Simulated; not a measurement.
# ZrS2: the cost of one run

Program: an electronic-structure code. Level of theory: DFT PBE+D3(BJ), scalar-relativistic, plane waves, PAW. These are calculated values, not measurements.

5 further runs of the same task are left out: 5 set aside as unsound or not needed.

### Step 1. Starting point

Symmetry: P-3m1, No. 164, trigonal system. The conventional cell has a = 3.649 Å, b = 3.649 Å, c = 32.000 Å, α = 90.00°, β = 90.00°, γ = 120.00°. Zr (site symmetry -3m) has 6 S at 2.56 Å as nearest neighbours. S (site symmetry 3m) has 3 Zr at 2.56 Å as nearest neighbours.

Coordinates:

```xyz
3
Lattice="3.6492 0.0000 0.0000 -1.8246 3.1603 0.0000 0.0000 0.0000 32.0000" Properties=species:S:1:pos:R:3 pbc="T T T"
Zr    0.0000    0.0000   16.0000
S     0.0000    2.1069   17.4587
S     1.8246    1.0534   14.5413
```

This sheet was relaxed beforehand with the same method; its gap on the mesh is 1.13 eV.

### Step 2. The grid

Atoms count from 1 in the order of the input.

The upper layer of a bilayer is slid over the lower one; relaxed at each slide: the heights of all atoms; the origin of the map has S6 above S2.

- slide of the upper layer along the first cell vector, from S6 above S2: 6 values from 0.000 to 0.833, periodic
- slide of the upper layer along the second cell vector, from S6 above S2: 6 values from 0.000 to 0.833, periodic

Relaxed at each point: the heights of all atoms. Points are written as (first, second).

The two vectors of the plane (Å): (3.649, 0.000, 0.000); (-1.825, 3.160, 0.000).

### Step 3. The run at (0/6, 0/6) of the map's two axes

Contents of input.yaml:

```yaml
crystal:
  lattice:
    - [3.6492443529, 0.0, 0.0]
    - [-1.8246221765, 3.1603383142, 0.0]
    - [0.0, 0.0, 23.334616013]
  atoms:
    - { symbol: Zr, position: [0.0, 0.0, 0.2553568484] }
    - { symbol: S, position: [0.3333333333, 0.6666666667, 0.3178671551] }
    - { symbol: S, position: [0.6666666667, 0.3333333333, 0.1928465417] }
    - { symbol: Zr, position: [-0.3333333333, 0.3333333333, 0.5321262627] }
    - { symbol: S, position: [0.0, 1.0, 0.5946365693] }
    - { symbol: S, position: [0.3333333333, 0.6666666667, 0.469615956] }
basis:
  ecutwfc: 420
kpoints:
  mp_grid: { grid: [9, 9, 1] }
hamiltonian:
  xc: pbe
  pseudopotentials: { kind: paw, paw: { folder: soft_1 } }
  dispersion: d3bj
scf:
  occupations: { method: gaussian, width: 0.05 }
output:
  forces: true
  eigenvalues: true
relax:
  adjacent_minimum: "off"
  f_tol: 0.003
  max_steps: 20
  constraints: [{ site: 2 }, { sites: [0, 1, 3, 4, 5], fix: xy }]
efield:
  axis: 3
  dipole_correction: true
  ramp_width: 0.04
```

Started as:

```bash
$ dft run input.yaml --threads 1 --pin off --max-ram 3072MiB --backend cpu --events-out ev --progress --plain --runs-dir out
```

**Question.** How long does this run take on 1 thread of Arm Neoverse V2, shared host, and how much memory does it need?

About 31 s, with a peak of 0.43 GiB.
